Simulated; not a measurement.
# RbNa: a trial structure relaxed, part 2 of 3

Where does RbNa go from the start given, CuAu (L1_0) type (P4/mmm, No. 123)?

DFT PBE, scalar-relativistic, plane waves, PAW. The steps go on from the part before.

### Step 4. Full relaxation

input.yaml reads:

```yaml
crystal:
  lattice:
    - [4.8541927927, 0.0, 0.0]
    - [0.0, 4.8541927927, 0.0]
    - [0.0, 0.0, 5.2466801145]
  atoms:
    - { symbol: Rb, position: [0.5, 0.5, 0.5] }
    - { symbol: Na, position: [0.0, 0.0, 0.0] }
basis:
  ecutwfc: 420
kpoints:
  mp_grid: { grid: [12, 12, 10] }
hamiltonian:
  xc: pbe
scf:
  occupations: { method: gaussian, width: 0.1 }
output:
  forces: true
  stress: true
  eigenvalues: true
relax:
  adjacent_minimum: "off"
  f_tol: 0.01
  max_steps: 80
  cell: { stress_tol: 0.05 }
```

Launch:

```
> dft run input.yaml --threads 1 --pin off --max-ram 2560MiB --backend cpu --events-out ev --progress --plain --runs-dir out
```

The log of the run:

```text
Warning: RAYON_NUM_THREADS=1 ignored (pool sized by the plan → 1); use --threads N
Engine: dft, x86_64-unknown-linux-gnu
Pseudopotentials: kind: paw
Pseudopotential: Rb, paw, valence charge 9, recommended cutoff 420 eV (normal), Rb.paw
Pseudopotential: Na, paw, valence charge 9, recommended cutoff 420 eV (normal), Na.paw
Functional definition: PBE
  parameter kappa = 0.804
  parameter beta = 0.06672455060314922
  exchange = pbe_x(kappa = kappa, mu = beta*pi^2/3)
  correlation = pbe_c(beta = beta)
Crystal: 2 atoms, lattice volume = 123.629 Å³
Basis set: ecut = 420 eV, 2405 PW (Γ), exchange–correlation on 72×72×72 points (8 copies of the dense FFT grid, shifted against one another)
Bands: 13, of which v1, the nominal top of the filled ones, is band 9 counted from 1 (8 counted from 0)
Symmetry: 16 space group operations
Space group: P4/mmm (ITA 123), of the structure as read, at distance tolerance 5.0e-5 Å
k-points: 168 of 1440
Non-local potential: Rb, projectors of the file, l = 0: 3, l = 1: 2, l = 2: 2
Non-local potential: Na, projectors of the file, l = 0: 3, l = 1: 2, l = 2: 1
PAW form: soft (Blöchl's): semilocal exchange-correlation on the pseudo side does not see the compensation charge
PAW one-centre angular grid: Rb, 110 points (default); XC on 64 Gauss nodes
PAW one-centre angular grid: Na, 110 points (default); XC on 64 Gauss nodes
Initial density: superposition of atomic densities (neutral atoms: chi_scale 0, normalization atom), corrected by the library's trained network
Initial wavefunctions: pseudopotential atomic-orbital guess
Functional: x = pbe(κ = 0.804, μ = 0.2195149727645171), c = pbe(β = 0.06672455060314922)
SCF iter   1: F=—  HF=-4753.703055 eV  |F-HF|=—  |Δ(HF+E_count)|=         —  Δρ=1.25e-3  dr2=8.83e-3  ethr=1.77e-3  ⟨swp⟩=6.9  Hψ=14083  notcnv=0
preconditioner: auto → Kerker (q_TF=auto, 1.979 Å⁻¹)  [metal: Δε(μ)=0.004 eV  Ē_g=3.034 eV  σ=0.100 eV  W_gap=0.02  n_scr=18 (ndim 8)  ℏωp=4.7 eV  f_vac=0.000  D(μ)=1.36/eV (n_scr^D=6)]
SCF iter   2: F=—  HF=-4753.702216 eV  |F-HF|=—  |Δ(HF+E_count)|=   8.39e-4  Δρ=1.00e-3  dr2=6.34e-3  ethr=4.91e-5  ⟨swp⟩=1.6  Hψ=3832  notcnv=0
SCF iter   3: F=—  HF=-4753.700604 eV  |F-HF|=—  |Δ(HF+E_count)|=   1.61e-3  Δρ=5.36e-4  dr2=1.64e-3  ethr=3.52e-5  ⟨swp⟩=1.4  Hψ=2245  notcnv=0
SCF iter   4: F=—  HF=-4753.699872 eV  |F-HF|=—  |Δ(HF+E_count)|=   7.32e-4  Δρ=1.78e-4  dr2=3.55e-5  ethr=9.11e-6  ⟨swp⟩=2.0  Hψ=2495  notcnv=0
SCF iter   5: F=—  HF=-4753.699888 eV  |F-HF|=—  |Δ(HF+E_count)|=   1.61e-5  Δρ=4.87e-5  dr2=6.84e-6  ethr=1.97e-7  ⟨swp⟩=2.9  Hψ=3638  notcnv=0
SCF iter   6: F=—  HF=-4753.699888 eV  |F-HF|=—  |Δ(HF+E_count)|=   9.14e-8  Δρ=1.68e-5  dr2=7.98e-7  ethr=3.80e-8  ⟨swp⟩=2.0  Hψ=2439  notcnv=0
SCF iter   7: F=-4753.699888 eV  HF=-4753.699888 eV  |F-HF|=2.47e-9  |Δ(HF+E_count)|=   2.13e-7  Δρ=4.37e-6  dr2=4.18e-8  ethr=5.56e-10  ⟨swp⟩=5.3  Hψ=11823  notcnv=0
SCF 1 converged in 7 iterations: F = -4753.699888 eV  dr2 = 4.18e-8
relax step   1: F+E_penalty+E_count = -4753.69988838 eV  Δ(F+E_penalty+E_count) = +0.000e0 eV  max|allowed force component| = 7.100e-30 eV/Å  Δτ_max = 0.0000 Å  P = -0.011 GPa  Ω = 123.629 Å³  (7 SCF iters, dr2 threshold 1.00e-7 eV, accepted)
Crystal: 2 atoms, lattice volume = 123.582 Å³
Initial density: handed on by an earlier stage of this run
Initial wavefunctions: those handed on with the density
iter 1 solved again at ethr=1.93e-8 eV; its pass at ethr=3.10e-3 eV (dr2=3.47e-6 eV) is discarded
SCF iter   1: F=—  HF=-4753.699944 eV  |F-HF|=—  |Δ(HF+E_count)|=         —  Δρ=6.69e-6  dr2=1.47e-7  ethr=1.93e-8  ⟨swp⟩=3.0  Hψ=16232  notcnv=0
preconditioner: auto → Kerker (q_TF=auto, 1.979 Å⁻¹)  [metal: Δε(μ)=0.030 eV  Ē_g=3.014 eV  σ=0.100 eV  W_gap=0.17  n_scr=18 (ndim 8)  ℏωp=4.7 eV  f_vac=0.000  D(μ)=1.40/eV (n_scr^D=6)]
SCF iter   2: F=—  HF=-4753.699929 eV  |F-HF|=—  |Δ(HF+E_count)|=   1.53e-5  Δρ=4.86e-6  dr2=9.26e-8  ethr=8.16e-10  ⟨swp⟩=1.2  Hψ=2231  notcnv=0
SCF iter   3: F=-4753.699929 eV  HF=-4753.699929 eV  |F-HF|=4.55e-12  |Δ(HF+E_count)|=   1.43e-8  Δρ=2.01e-6  dr2=5.25e-9  ethr=3.91e-11  ⟨swp⟩=4.1  Hψ=9122  notcnv=0
SCF 2 converged in 3 iterations: F = -4753.699929 eV  dr2 = 5.25e-9
relax step   2: F+E_penalty+E_count = -4753.69992894 eV  Δ(F+E_penalty+E_count) = -4.056e-5 eV  max|allowed force component| = 4.635e-30 eV/Å  Δτ_max = 0.0000 Å  P = -0.010 GPa  Ω = 123.582 Å³  energy of the carried Pulay correction = +2.026e-7 eV  (3 SCF iters, dr2 threshold 7.04e-9 eV, accepted)
Crystal: 2 atoms, lattice volume = 121.395 Å³
Basis set: ecut = 420 eV, 2397 PW (Γ), exchange–correlation on 72×72×72 points (8 copies of the dense FFT grid, shifted against one another)
iter 1 solved again at ethr=1.98e-6 eV; its pass at ethr=3.10e-3 eV (dr2=3.56e-4 eV) is discarded
SCF iter   1: F=—  HF=-4753.701359 eV  |F-HF|=—  |Δ(HF+E_count)|=         —  Δρ=2.53e-4  dr2=2.10e-4  ethr=1.98e-6  ⟨swp⟩=2.9  Hψ=19290  notcnv=0
preconditioner: auto → Kerker (q_TF=auto, 1.985 Å⁻¹)  [metal: Δε(μ)=0.012 eV  Ē_g=3.041 eV  σ=0.100 eV  W_gap=0.07  n_scr=18 (ndim 8)  ℏωp=4.8 eV  f_vac=0.000  D(μ)=1.38/eV (n_scr^D=6)]
SCF iter   2: F=—  HF=-4753.701406 eV  |F-HF|=—  |Δ(HF+E_count)|=   4.79e-5  Δρ=1.85e-4  dr2=1.39e-4  ethr=1.17e-6  ⟨swp⟩=1.0  Hψ=2184  notcnv=0
SCF iter   3: F=—  HF=-4753.701445 eV  |F-HF|=—  |Δ(HF+E_count)|=   3.86e-5  Δρ=8.15e-5  dr2=3.57e-5  ethr=7.72e-7  ⟨swp⟩=1.9  Hψ=2358  notcnv=0
SCF iter   4: F=—  HF=-4753.701412 eV  |F-HF|=—  |Δ(HF+E_count)|=   3.27e-5  Δρ=3.43e-5  dr2=1.92e-6  ethr=1.98e-7  ⟨swp⟩=2.0  Hψ=2517  notcnv=0
SCF iter   5: F=—  HF=-4753.701414 eV  |F-HF|=—  |Δ(HF+E_count)|=   1.39e-6  Δρ=7.32e-6  dr2=4.92e-8  ethr=1.07e-8  ⟨swp⟩=2.2  Hψ=3385  notcnv=0
SCF iter   6: F=-4753.701414 eV  HF=-4753.701414 eV  |F-HF|=5.45e-9  |Δ(HF+E_count)|=   8.41e-8  Δρ=1.63e-6  dr2=3.33e-9  ethr=3.62e-11  ⟨swp⟩=6.2  Hψ=10409  notcnv=0
SCF 3 converged in 6 iterations: F = -4753.701414 eV  dr2 = 3.33e-9
relax step   3: F+E_penalty+E_count = -4753.70141390 eV  Δ(F+E_penalty+E_count) = -1.485e-3 eV  max|allowed force component| = 8.422e-30 eV/Å  Δτ_max = 0.0000 Å  P = +0.066 GPa  Ω = 121.395 Å³  energy of the carried Pulay correction = +9.841e-6 eV  (6 SCF iters, dr2 threshold 6.52e-9 eV, accepted)
Crystal: 2 atoms, lattice volume = 120.318 Å³
Basis set: ecut = 420 eV, 2365 PW (Γ), exchange–correlation on 72×72×72 points (8 copies of the dense FFT grid, shifted against one another)
iter 1 solved again at ethr=2.42e-6 eV; its pass at ethr=3.10e-3 eV (dr2=4.36e-4 eV) is discarded
SCF iter   1: F=—  HF=-4753.701450 eV  |F-HF|=—  |Δ(HF+E_count)|=         —  Δρ=2.09e-4  dr2=1.77e-4  ethr=2.42e-6  ⟨swp⟩=3.0  Hψ=18688  notcnv=0
preconditioner: auto → Kerker (q_TF=auto, 1.988 Å⁻¹)  [metal: Δε(μ)=0.033 eV  Ē_g=3.056 eV  σ=0.100 eV  W_gap=0.18  n_scr=18 (ndim 8)  ℏωp=4.8 eV  f_vac=0.000  D(μ)=1.25/eV (n_scr^D=6)]
SCF iter   2: F=—  HF=-4753.701474 eV  |F-HF|=—  |Δ(HF+E_count)|=   2.40e-5  Δρ=1.58e-4  dr2=1.19e-4  ethr=9.85e-7  ⟨swp⟩=1.0  Hψ=2184  notcnv=0
SCF iter   3: F=—  HF=-4753.701489 eV  |F-HF|=—  |Δ(HF+E_count)|=   1.57e-5  Δρ=7.52e-5  dr2=3.26e-5  ethr=6.61e-7  ⟨swp⟩=1.0  Hψ=2189  notcnv=0
SCF iter   4: F=—  HF=-4753.701459 eV  |F-HF|=—  |Δ(HF+E_count)|=   3.07e-5  Δρ=2.27e-5  dr2=6.44e-7  ethr=1.81e-7  ⟨swp⟩=1.9  Hψ=2390  notcnv=0
SCF iter   5: F=—  HF=-4753.701460 eV  |F-HF|=—  |Δ(HF+E_count)|=   1.27e-6  Δρ=5.76e-6  dr2=2.76e-8  ethr=3.58e-9  ⟨swp⟩=2.6  Hψ=3508  notcnv=0
SCF iter   6: F=-4753.701460 eV  HF=-4753.701460 eV  |F-HF|=3.45e-9  |Δ(HF+E_count)|=   5.45e-8  Δρ=1.46e-6  dr2=2.99e-9  ethr=9.46e-11  ⟨swp⟩=5.7  Hψ=9660  notcnv=0
SCF 4 converged in 6 iterations: F = -4753.701460 eV  dr2 = 2.99e-9
relax step   4: F+E_penalty+E_count = -4753.70146001 eV  Δ(F+E_penalty+E_count) = -4.612e-5 eV  max|allowed force component| = 7.889e-31 eV/Å  Δτ_max = 0.0000 Å  P = +0.105 GPa  Ω = 120.318 Å³  energy of the carried Pulay correction = +1.466e-5 eV  (6 SCF iters, dr2 threshold 1.70e-8 eV, accepted)
Crystal: 2 atoms, lattice volume = 122.900 Å³
Basis set: ecut = 420 eV, 2429 PW (Γ), exchange–correlation on 72×72×72 points (8 copies of the dense FFT grid, shifted against one another)
iter 1 solved again at ethr=1.28e-7 eV; its pass at ethr=3.10e-3 eV (dr2=2.31e-5 eV) is discarded
SCF iter   1: F=—  HF=-4753.702423 eV  |F-HF|=—  |Δ(HF+E_count)|=         —  Δρ=9.13e-5  dr2=1.99e-5  ethr=1.28e-7  ⟨swp⟩=3.5  Hψ=18341  notcnv=0
preconditioner: auto → Kerker (q_TF=auto, 1.981 Å⁻¹)  [metal: Δε(μ)=0.028 eV  Ē_g=3.028 eV  σ=0.100 eV  W_gap=0.16  n_scr=18 (ndim 8)  ℏωp=4.7 eV  f_vac=0.000  D(μ)=1.28/eV (n_scr^D=6)]
SCF iter   2: F=—  HF=-4753.702394 eV  |F-HF|=—  |Δ(HF+E_count)|=   2.89e-5  Δρ=5.54e-5  dr2=9.97e-6  ethr=1.11e-7  ⟨swp⟩=1.6  Hψ=2763  notcnv=0
SCF iter   3: F=—  HF=-4753.702394 eV  |F-HF|=—  |Δ(HF+E_count)|=   4.36e-8  Δρ=2.30e-5  dr2=2.05e-6  ethr=5.54e-8  ⟨swp⟩=2.0  Hψ=2815  notcnv=0
SCF iter   4: F=—  HF=-4753.702394 eV  |F-HF|=—  |Δ(HF+E_count)|=   2.82e-7  Δρ=9.60e-6  dr2=3.55e-7  ethr=1.14e-8  ⟨swp⟩=2.7  Hψ=3770  notcnv=0
SCF iter   5: F=-4753.702394 eV  HF=-4753.702394 eV  |F-HF|=1.50e-8  |Δ(HF+E_count)|=   9.60e-8  Δρ=2.64e-6  dr2=2.51e-8  ethr=1.91e-10  ⟨swp⟩=4.3  Hψ=9524  notcnv=0
SCF 5 converged in 5 iterations: F = -4753.702394 eV  dr2 = 2.51e-8
relax step   5: F+E_penalty+E_count = -4753.70239367 eV  Δ(F+E_penalty+E_count) = -9.337e-4 eV  max|allowed force component| = 7.889e-31 eV/Å  Δτ_max = 0.0000 Å  P = +0.011 GPa  Ω = 122.900 Å³  energy of the carried Pulay correction = +3.271e-6 eV  (5 SCF iters, dr2 threshold 3.44e-8 eV, accepted)
Crystal: 2 atoms, lattice volume = 123.199 Å³
iter 1 solved again at ethr=5.14e-7 eV; its pass at ethr=3.10e-3 eV (dr2=9.25e-5 eV) is discarded
SCF iter   1: F=—  HF=-4753.702443 eV  |F-HF|=—  |Δ(HF+E_count)|=         —  Δρ=2.83e-5  dr2=3.64e-6  ethr=5.14e-7  ⟨swp⟩=3.0  Hψ=16229  notcnv=0
preconditioner: auto → Kerker (q_TF=auto, 1.980 Å⁻¹)  [metal: Δε(μ)=0.023 eV  Ē_g=3.025 eV  σ=0.100 eV  W_gap=0.13  n_scr=18 (ndim 8)  ℏωp=4.7 eV  f_vac=0.000  D(μ)=1.29/eV (n_scr^D=6)]
SCF iter   2: F=—  HF=-4753.702417 eV  |F-HF|=—  |Δ(HF+E_count)|=   2.62e-5  Δρ=2.17e-5  dr2=2.42e-6  ethr=2.02e-8  ⟨swp⟩=1.2  Hψ=2220  notcnv=0
SCF iter   3: F=—  HF=-4753.702415 eV  |F-HF|=—  |Δ(HF+E_count)|=   1.30e-6  Δρ=1.02e-5  dr2=1.14e-7  ethr=1.34e-8  ⟨swp⟩=2.0  Hψ=2544  notcnv=0
SCF iter   4: F=—  HF=-4753.702415 eV  |F-HF|=—  |Δ(HF+E_count)|=   1.68e-7  Δρ=4.83e-6  dr2=2.20e-8  ethr=6.35e-10  ⟨swp⟩=2.0  Hψ=3242  notcnv=0
SCF iter   5: F=—  HF=-4753.702415 eV  |F-HF|=—  |Δ(HF+E_count)|=   1.47e-8  Δρ=1.26e-6  dr2=7.74e-10  ethr=1.22e-10  ⟨swp⟩=2.6  Hψ=3278  notcnv=0
SCF iter   6: F=—  HF=-4753.702415 eV  |F-HF|=—  |Δ(HF+E_count)|=  6.10e-10  Δρ=3.10e-7  dr2=1.31e-10  ethr=4.30e-12  ⟨swp⟩=2.3  Hψ=3404  notcnv=0
SCF iter   7: F=-4753.702415 eV  HF=-4753.702415 eV  |F-HF|=6.37e-12  |Δ(HF+E_count)|=  1.10e-10  Δρ=6.27e-8  dr2=1.04e-11  ethr=1.00e-12  ⟨swp⟩=5.0  Hψ=10248  notcnv=0
SCF 6 converged in 7 iterations: F = -4753.702415 eV  dr2 = 1.04e-11
relax step   6: F+E_penalty+E_count = -4753.70241505 eV  Δ(F+E_penalty+E_count) = -2.138e-5 eV  max|allowed force component| = 7.889e-31 eV/Å  Δτ_max = 0.0000 Å  P = +0.001 GPa  Ω = 123.199 Å³  energy of the carried Pulay correction = +1.965e-6 eV  (7 SCF iters, accepted)
Initial wavefunctions: pseudopotential atomic-orbital guess (no wavefunctions were taken with the density)
iter 1 solved again at ethr=5.33e-7 eV; its pass at ethr=3.10e-3 eV (dr2=9.59e-5 eV) is discarded
SCF iter   1: F=—  HF=-4753.701128 eV  |F-HF|=—  |Δ(HF+E_count)|=         —  Δρ=2.03e-4  dr2=1.98e-6  ethr=5.33e-7  ⟨swp⟩=3.0  Hψ=20063  notcnv=0
SCF iter   2: F=—  HF=-4753.702076 eV  |F-HF|=—  |Δ(HF+E_count)|=   9.48e-4  Δρ=1.02e-4  dr2=2.98e-7  ethr=1.10e-8  ⟨swp⟩=2.0  Hψ=3394  notcnv=0
SCF iter   3: F=—  HF=-4753.702358 eV  |F-HF|=—  |Δ(HF+E_count)|=   2.82e-4  Δρ=1.58e-5  dr2=2.85e-8  ethr=1.65e-9  ⟨swp⟩=2.1  Hψ=3716  notcnv=0
SCF iter   4: F=—  HF=-4753.702365 eV  |F-HF|=—  |Δ(HF+E_count)|=   6.50e-6  Δρ=2.15e-6  dr2=1.15e-8  ethr=1.58e-10  ⟨swp⟩=2.0  Hψ=3341  notcnv=0
SCF iter   5: F=—  HF=-4753.702365 eV  |F-HF|=—  |Δ(HF+E_count)|=   4.79e-8  Δρ=9.58e-7  dr2=4.89e-9  ethr=6.38e-11  ⟨swp⟩=1.1  Hψ=2206  notcnv=0
SCF iter   6: F=—  HF=-4753.702365 eV  |F-HF|=—  |Δ(HF+E_count)|=  5.37e-10  Δρ=4.75e-7  dr2=1.26e-9  ethr=2.71e-11  ⟨swp⟩=1.5  Hψ=2269  notcnv=0
SCF iter   7: F=—  HF=-4753.702365 eV  |F-HF|=—  |Δ(HF+E_count)|=  1.80e-10  Δρ=1.43e-7  dr2=1.21e-10  ethr=6.98e-12  ⟨swp⟩=1.9  Hψ=2359  notcnv=0
SCF iter   8: F=-4753.702365 eV  HF=-4753.702365 eV  |F-HF|=4.55e-12  |Δ(HF+E_count)|=  1.82e-11  Δρ=6.02e-8  dr2=1.94e-11  ethr=1.00e-12  ⟨swp⟩=5.0  Hψ=10292  notcnv=0
SCF 7 converged in 8 iterations: F = -4753.702365 eV  dr2 = 1.94e-11
relax step   7: F+E_penalty+E_count = -4753.70236485 eV  Δ(F+E_penalty+E_count) = +5.021e-5 eV  max|allowed force component| = 7.889e-31 eV/Å  Δτ_max = 0.0000 Å  P = +0.002 GPa  Ω = 123.199 Å³  stress off target by 2.25e-3 GPa  SCF on the basis re-selected at this cell (its energy is not comparable with the rows above)  (8 SCF iters)
basis re-selected at this cell: Δ(F+E_penalty+E_count) = +5.021e-5 eV, ΔP = +0.001 GPa vs the last step (what re-selecting the basis moved, of the pressure what is left beyond the Pulay correction that the steps carried, after the strain that the cell walked since its last selection, with what the two solves' SCF thresholds leave and, on support functions, any second-order correction that the steps lacked; it is no measure of the basis error at this ecutwfc). This SCF's stress stands 2.25e-3 GPa from its target on what of the cell is left free (relax.cell.stress_tol is 5.00e-2 GPa) and its largest allowed force component is 7.89e-31 eV/Å (relax.f_tol is 1.00e-2 eV/Å): within both
SCF converged after 8 iterations
Free energy (F): -4753.702365 eV
Harris-Foulkes:  -4753.702365 eV  (|F-HF|=4.55e-12)
Internal energy: -4753.695904 eV  (E = F + TS)
E sigma→0 (E₀):  -4753.699135 eV
Entropy (-TS):   -0.006461 eV (-3.230 meV/atom)
Fermi energy:    1.910246 eV
--- Per-component energies (eV) ---
  E_band       = -357.763965
  E_kinetic    = 311.241805
  E_local      = -2207.061025  (includes V_loc(G=0)·N_el)
  E_nonlocal   = 288.498972
  E_hartree    = 755.528624
  E_xc         = -167.657025
  E_vxc        = -184.502354  (∫ρ·V_xc dr)
  E_paw        = -2881.205000  (= ΣΔE_a)
  E_vpaw       = -76.998606  (= ΣTr[D̂ρ^β])
  E_aug_tail   = -0.000029  (compensation charges beyond the density's cutoff)
  E_ewald      = -853.042225
  E_smearing   = -0.006461  (= −TS)
  E_closure    = 0.000000  (closes the sum)
  Σ components = -4753.702365   (vs F -4753.702365, Δ=0.00e0)
--- Forces (eV/Å), atoms counted from 1 ---
  atom   1  Rb     0.00000000    -0.00000000     0.00000000
  atom   2  Na     0.00000000     0.00000000     0.00000000
  max |Σ_I F_I| component: 1.61e-30 eV/Å
--- Stress (GPa, compression-positive) ---
        0.002254       0.000000       0.000000
        0.000000       0.002254       0.000000
        0.000000       0.000000       0.000356
  P = ⅓ Tr σ = 0.0016 GPa (0.016 kbar)
--- Band table (eV; the first three rows and the last of 168) ---
  k-point 0: bands = ["-51.3046", "-26.6608", "-23.2262", "-23.2262", "-23.2245", "-10.7317", "-10.7317", "-10.7287", "-0.4646", "4.0148", "4.1054", "5.6396", "5.6396"]
  k-point 1: bands = ["-51.3046", "-26.6606", "-23.2262", "-23.2262", "-23.2246", "-10.7359", "-10.7311", "-10.7311", "-0.3896", "3.9319", "4.0678", "5.5940", "5.5940"]
  k-point 2: bands = ["-51.3046", "-26.6600", "-23.2262", "-23.2262", "-23.2247", "-10.7547", "-10.7294", "-10.7294", "-0.1682", "3.4028", "4.2229", "5.4763", "5.4763"]
  k-point 167: bands = ["-51.3046", "-26.6559", "-23.2266", "-23.2266", "-23.2252", "-10.7885", "-10.7725", "-10.7725", "2.9914", "2.9914", "3.0152", "3.9082", "4.8445"]
--- Relaxed structure (6 steps of the walk, 6 accepted, 1 SCFs on fresh bases) ---
  F+E_penalty+E_count = -4753.70236485 eV   max|allowed force component| = 7.889e-31 eV/Å   (the final SCF, on the basis selected at the relaxed cell)
  cell:  # Å, volume = 123.1990 Å³
    - [5.022642991089355, -3.987893622149644e-34, 0.0]
    - [-3.987893622149644e-34, 5.022642991089355, 0.0]
    - [0.0, 0.0, 4.883626332455531]
  atoms:
    - { symbol: Rb, position: [0.5, 0.5, 0.5] }
    - { symbol: Na, position: [6.199311948694238e-37, 5.424397955107458e-37, 0.0] }
```

Wall time 49 s (1 thread of Intel Xeon 6975P-C (Granite Rapids), shared host); peak memory 0.59 GiB.

Step by step:

| step | energy from step 1 (eV/cell) | largest force component (eV/Å) | pressure (GPa) | volume (Å³) |
| --- | --- | --- | --- | --- |
| 1 | 0.0000 | 0.0000 | -0.01 | 123.63 |
| 2 | 0.0000 | 0.0000 | -0.01 | 123.58 |
| 3 | -0.0015 | 0.0000 | 0.07 | 121.39 |
| 4 | -0.0016 | 0.0000 | 0.10 | 120.32 |
| 5 | -0.0025 | 0.0000 | 0.01 | 122.90 |
| 6 | -0.0025 | 0.0000 | 0.00 | 123.20 |
| 7 | -0.0025 | 0.0000 | 0.00 | 123.20 |

Step 1 is the start. Step 7 repeats the geometry before it on a plane-wave basis chosen anew for that cell, so its energy need not be comparable with the rows above.

|  | before | after | change |
| --- | --- | --- | --- |
| a (Å) | 4.854 | 5.023 | +3.5 % |
| b (Å) | 4.854 | 5.023 | +3.5 % |
| c (Å) | 5.247 | 4.884 | -6.9 % |
| volume (Å³/atom) | 61.81 | 61.60 | -0.3 % |
| shortest distance (Å) | 4.320 | 4.310 | -0.2 % |
| space group (0.01 Å) | P4/mmm | P4/mmm | same |

The run keeps the 16 symmetry operations of the start, so it could not have lowered the symmetry.

### Step 5. A further run, with the input changed

input.yaml reads:

```yaml
crystal:
  lattice:
    - [5.0226429911, 0.0, 0.0]
    - [0.0, 5.0226429911, 0.0]
    - [0.0, 0.0, 4.8836263325]
  atoms:
    - { symbol: Rb, position: [0.5, 0.5, 0.5] }
    - { symbol: Na, position: [0.0, 0.0, 0.0] }
basis:
  ecutwfc: 420
kpoints:
  mp_grid: { grid: [12, 12, 10] }
hamiltonian:
  xc: pbe
scf:
  occupations: { method: gaussian, width: 0.1 }
  max_iter: 100
output:
  forces: true
  eigenvalues: true
  stress: true
accuracy: "yes please"
```

Launch:

```
> dft run input.yaml --threads 1 --pin off --max-ram 2560MiB --backend cpu --events-out ev --progress --plain --runs-dir out
```

The log of the run:

```text
Error: YAML parse error: error: line 22 column 1: unknown variant `yes please`, expected one of low, medium, high
  --> <input>:22:1
   |
20 |   eigenvalues: true
21 |   stress: true
22 | accuracy: "yes please"
   | ^ unknown variant `yes please`, expected one of low, medium, high
```

Run time: 0.02 s. Hardware: 1 thread of Intel Xeon 6975P-C (Granite Rapids), shared host; peak memory 0.027 GiB.

### Step 6. Diagnosis

The program refused the input before any cycle. The line that matters: «line 22 column 1: unknown variant `yes please`, expected one of low, medium, high»

In the input, accuracy is yes please. A value is not one that its key takes.

The cure: delete accuracy (the default then holds).

### Step 7. Reference for the rattle test

input.yaml reads:

```yaml
crystal:
  lattice:
    - [0.0, 0.0, 4.8836263325]
    - [10.0452859822, 0.0, 0.0]
    - [0.0, 10.0452859822, 0.0]
  atoms:
    - { symbol: Rb, position: [0.5, 0.25, 0.25] }
    - { symbol: Rb, position: [0.5, 0.25, 0.75] }
    - { symbol: Rb, position: [0.5, 0.75, 0.25] }
    - { symbol: Rb, position: [0.5, 0.75, 0.75] }
    - { symbol: Na, position: [0.0, 0.0, 0.0] }
    - { symbol: Na, position: [0.0, 0.0, 0.5] }
    - { symbol: Na, position: [0.0, 0.5, 0.0] }
    - { symbol: Na, position: [0.0, 0.5, 0.5] }
basis:
  ecutwfc: 420
kpoints:
  mp_grid: { grid: [6, 4, 4] }
hamiltonian:
  xc: pbe
scf:
  occupations: { method: gaussian, width: 0.1 }
output:
  forces: true
  stress: true
  eigenvalues: true
```

Launch:

```
> dft run input.yaml --threads 1 --pin off --max-ram 2560MiB --backend cpu --events-out ev --progress --plain --runs-dir out
```

The log of the run, shortened:

```text
Warning: RAYON_NUM_THREADS=1 ignored (pool sized by the plan → 1); use --threads N
[...]
[... 4 set-up lines as earlier in the session ...]
[...]
Crystal: 8 atoms, lattice volume = 492.796 Å³
[...]
  atom   5  Na    -0.00000000    -0.00000000    -0.00000000
  atom   6  Na     0.00000000    -0.00000000    -0.00000000
  atom   7  Na    -0.00000000    -0.00000000    -0.00000000
  atom   8  Na    -0.00000000    -0.00000000    -0.00000000
[...]
--- Stress (GPa, compression-positive) ---
       -0.059854      -0.000000       0.000000
       -0.000000      -0.059854       0.000000
        0.000000       0.000000       0.117345
  P = ⅓ Tr σ = -0.0008 GPa (-0.008 kbar)
--- Band table (eV; the first three rows and the last of 24) ---
[...]
```

Run time: 13 s. Hardware: 1 thread of Intel Xeon 6975P-C (Granite Rapids), shared host; peak memory 0.77 GiB.

The cell is 4 times the relaxed one, so that distortions of longer period can show.

(Part 2 of 3 ends here.)
